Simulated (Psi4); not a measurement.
# SiF4 (silicon tetrafluoride) at BHLYP/6-311+G(d,p)

What is the vertical electron affinity of SiF4 (silicon tetrafluoride) at BHLYP/6-311+G**? 

The calculation is run with Psi4 1.11.

2 further runs of the same task are left out: 2 set aside as unsound or not needed.

## Step 1: The molecule

The species is SiF4 (5 atoms), meant as a singlet with charge 0. SMILES: `F[Si](F)(F)F`. The shape is that of a PBE0-D4/def2-TZVP optimisation.

Bond lengths: F1–Si2 1.562 Å, Si2–F3 1.562 Å, Si2–F4 1.562 Å, Si2–F5 1.562 Å. Angles: F1–Si2–F3 109.5°, F1–Si2–F4 109.5°, F1–Si2–F5 109.5°, F3–Si2–F4 109.5°, F3–Si2–F5 109.5°, F4–Si2–F5 109.5°.

## Step 2: A single-point energy at BHLYP/6-311+G(d,p)

Contents of job.py:

```python
import psi4

psi4.set_memory(1600000000)
psi4.set_num_threads(1)
psi4.core.set_output_file('output.dat', False)

geom = psi4.geometry("""
F
Si 1 1.561773
F 2 1.561777 1 109.46955
F 2 1.561773 1 109.472 3 -120.00035
F 2 1.561779 1 109.47197 3 120.00071
units angstrom
symmetry c1
""")

psi4.set_options({
    'basis': '6-311+G**',
    'puream': True,
    'e_convergence': 1e-09,
    'd_convergence': 1e-08,
    'scf_type': 'pk',
    'dft_radial_points': 99,
    'dft_spherical_points': 590,
})

e, wfn = psi4.energy('bhhlyp', molecule=geom, return_wfn=True)
psi4.oeprop(wfn, 'LOWDIN_CHARGES', 'MAYER_INDICES', 'WIBERG_LOWDIN_INDICES')
print(f'total energy {e:.8f} hartree = {e * 27.211386:.5f} eV')
```

On the command line:

```sh
$ python job.py
```

output.dat:

```text
[...]
  Running in c1 symmetry.
[...]
  Nuclear repulsion =  271.610953926185402
[...]
  Multiplicity = 1
[...]
  Nalpha       = 25
  Nbeta        = 25
[...]
    Number of basis functions: 118
[...]
   @RKS iter   1:  -688.96819262758947   -5.51282e-01   6.10900e-03 DIIS/ADIIS
[...]
   @RKS iter   9:  -689.11082369843950   -1.70530e-12   4.61491e-09 DIIS
[...]
    Orbital Energies [Eh]
    ---------------------
    Doubly Occupied:
       1A    -67.308570     2A    -25.354987     3A    -25.354986
       4A    -25.354986     5A    -25.354974     6A     -5.771034
       7A     -4.036999     8A     -4.036999     9A     -4.036999
      10A     -1.445074    11A     -1.407666    12A     -1.407664
      13A     -1.407663    14A     -0.733859    15A     -0.660158
      16A     -0.660156    17A     -0.660156    18A     -0.605489
      19A     -0.605486    20A     -0.592270    21A     -0.592270
      22A     -0.592270    23A     -0.555704    24A     -0.555703
      25A     -0.555703
[...]
  @RKS Final Energy:  -689.11082369843950
   => Energetics <=
    Nuclear Repulsion Energy =            271.6109539261854025
    One-Electron Energy =               -1498.7978520588392257
    Two-Electron Energy =                 570.5902310420332242
    DFT Exchange-Correlation Energy =     -32.5141566078188831
    Empirical Dispersion Energy =           0.0000000000000000
    VV10 Nonlocal Energy =                  0.0000000000000000
    Total Energy =                       -689.1108236984395035
[...]
 Multipole Moments:
 ------------------------------------------------------------------------------------
     Multipole            Electronic (a.u.)      Nuclear  (a.u.)        Total (a.u.)
 ------------------------------------------------------------------------------------
 L = 1.  Multiply by 2.5417464519 to convert [e a0] to [Debye]
 Dipole X            :         -0.0000069           -0.0000001           -0.0000070
 Dipole Y            :          0.0000005           -0.0000001            0.0000004
 Dipole Z            :         -0.0000038            0.0000001           -0.0000037
 Magnitude           :                                                    0.0000080
[...]
```

On the terminal:

```text
total energy -689.11082370 hartree = -18751.66062 eV
```

Run time: 9 s. Hardware: 1 thread of Intel Xeon 6975P-C (Granite Rapids), shared host; peak memory 0.7 GiB.

## Step 3: The doublet anion: energy and gradient at UBHLYP/6-311+G(d,p)

Contents of job.json:

```json
{
  "schema_name": "qcschema_input",
  "schema_version": 1,
  "molecule": {
    "schema_name": "qcschema_molecule",
    "schema_version": 2,
    "symbols": ["F", "Si", "F", "F", "F"],
    "geometry": [0.27060878, -1.49653081, 2.52932283, 0.0, 0.0, 0.0, -1.97873223, 2.16264037, 0.34345772, -0.901834, -1.82889584, -2.13357638, 2.60995744, 1.16278628, -0.73920417],
    "molecular_charge": -1,
    "molecular_multiplicity": 2,
    "fix_symmetry": "c1"
  },
  "driver": "gradient",
  "model": {
    "method": "bhhlyp",
    "basis": "6-311+G**"
  },
  "keywords": {
    "reference": "uks",
    "puream": true,
    "e_convergence": 1e-09,
    "d_convergence": 1e-08,
    "scf_type": "pk",
    "dft_radial_points": 99,
    "dft_spherical_points": 590,
    "maxiter": 100
  }
}
```

On the command line:

```sh
$ psi4 --qcschema job.json -n 1 --memory 1600MB
```

stdout:

```text
[...]
  Running in c1 symmetry.
[...]
  Nuclear repulsion =  271.610939672797542
[...]
  Multiplicity = 2
[...]
  Nalpha       = 26
  Nbeta        = 25
[...]
    Number of basis functions: 118
[...]
   @UKS iter   1:  -688.85105212930944   -4.34142e-01   6.85821e-03 DIIS/ADIIS
[...]
   @UKS iter  11:  -689.07768784872837   -4.88853e-12   8.14726e-09 DIIS
[...]
   @S^2 Observed:                7.501726964E-01
[...]
    Orbital Energies [Eh]
    ---------------------
    Alpha Occupied:
       1A    -67.115646     2A    -25.169965     3A    -25.169964
       4A    -25.169963     5A    -25.169952     6A     -5.578504
       7A     -3.844009     8A     -3.844009     9A     -3.844009
      10A     -1.261522    11A     -1.225020    12A     -1.225018
      13A     -1.225017    14A     -0.551596    15A     -0.477631
      16A     -0.477629    17A     -0.477628    18A     -0.421725
      19A     -0.421722    20A     -0.410388    21A     -0.410388
      22A     -0.410388    23A     -0.372237    24A     -0.372236
      25A     -0.372236    26A      0.066892
    Alpha Virtual:
[...]
  @UKS Final Energy:  -689.07768784872837
   => Energetics <=
    Nuclear Repulsion Energy =            271.6109396727975422
    One-Electron Energy =               -1508.0451591732278303
    Two-Electron Energy =                 579.9446184578586099
    DFT Exchange-Correlation Energy =     -32.5880868061566744
    Empirical Dispersion Energy =           0.0000000000000000
    VV10 Nonlocal Energy =                  0.0000000000000000
    Total Energy =                       -689.0776878487283739
[...]
 Multipole Moments:
 ------------------------------------------------------------------------------------
     Multipole            Electronic (a.u.)      Nuclear  (a.u.)        Total (a.u.)
 ------------------------------------------------------------------------------------
 L = 1.  Multiply by 2.5417464519 to convert [e a0] to [Debye]
 Dipole X            :          0.0000029            0.0000000            0.0000029
 Dipole Y            :         -0.0000111           -0.0000000           -0.0000111
 Dipole Z            :          0.0000054           -0.0000000            0.0000054
 Magnitude           :                                                    0.0000127
[...]
  -Total Gradient:
     Atom            X                  Y                   Z
    ------   -----------------  -----------------  -----------------
       1       -0.001880433277     0.010294831107    -0.017360846166
       2       -0.000001528204    -0.000004445571     0.000001009130
       3        0.013620835948    -0.014853845164    -0.002362222704
       4        0.006206275074     0.012600240376     0.014673116064
       5       -0.017920919505    -0.007959567160     0.005074075549
[...]
```

The result, in JSON:

```text
{
 "driver": "gradient",
 "model": {
  "method": "bhhlyp",
  "basis": "6-311+G**"
 },
 "success": true,
 "return_result": [-0.001880433276546089, 0.010294831107370742, -0.017360846165667354, -1.5282039102462014e-06, -4.4455708646903755e-06, 1.0091299179661503e-06, 0.013620835948097501, -0.014853845163520174, -0.0023622227040817727, 0.00620627507355178, 0.012600240375703758, 0.014673116063873781, -0.01792091950525118, -0.007959567160485001, 0.005074075549375084],
 "properties": {
  "calcinfo_nbasis": 118,
  "calcinfo_nmo": 118,
  "calcinfo_nalpha": 26,
  "calcinfo_nbeta": 25,
  "calcinfo_natom": 5,
  "nuclear_repulsion_energy": 271.61093967279754,
  "return_energy": -689.0776878487284,
  "return_gradient": [-0.001880433276546089, 0.010294831107370742, -0.017360846165667354, -1.5282039102462014e-06, -4.4455708646903755e-06, 1.0091299179661503e-06, 0.013620835948097501, -0.014853845163520174, -0.0023622227040817727, 0.00620627507355178, 0.012600240375703758, 0.014673116063873781, -0.01792091950525118, -0.007959567160485001, 0.005074075549375084],
  "scf_one_electron_energy": -1508.0451591732278,
  "scf_two_electron_energy": 579.9446184578586,
  "scf_xc_energy": -32.588086806156674,
  "scf_dipole_moment": [2.9025744008315257e-06, -1.1110917707668477e-05, 5.404660421926e-06],
  "scf_total_energy": -689.0776878487284,
  "scf_total_gradient": [-0.001880433276546089, 0.010294831107370742, -0.017360846165667354, -1.5282039102462014e-06, -4.4455708646903755e-06, 1.0091299179661503e-06, 0.013620835948097501, -0.014853845163520174, -0.0023622227040817727, 0.00620627507355178, 0.012600240375703758, 0.014673116063873781, -0.01792091950525118, -0.007959567160485001, 0.005074075549375084],
  "scf_iterations": 11
 }
}
```

Run time: 19 s. Hardware: 1 thread of Intel Xeon 6975P-C (Granite Rapids), shared host; peak memory 0.71 GiB.

## Step 4: What came out

At BHLYP/6-311+G**:

| quantity | value |
| --- | --- |
| singlet SiF4: total energy | -689.11082 Eh |
| singlet SiF4: dipole moment | 0.00 D |
| singlet SiF4: HOMO energy | -15.12 eV |
| singlet SiF4: LUMO energy | -0.04 eV |
| singlet SiF4: HOMO–LUMO gap | 15.09 eV |
| doublet anion: total energy | -689.07769 Eh |
| doublet anion: HOMO energy (highest over α and β) | 1.82 eV |
| doublet anion: LUMO energy (lowest over α and β) | 3.83 eV |
| doublet anion: ⟨S²⟩ | 0.750 |
| doublet anion: largest force on an atom | 1.044 eV/Å |
| vertical electron affinity (to the doublet anion) | -0.902 eV |

In words: The anion lies 0.90 eV (87.0 kJ/mol) above the neutral: the electron isn't bound at this level, and such a value depends on the basis. The HOMO (doublet anion) lies at positive energy, 1.82 eV; only total energies tell whether the electron is bound.
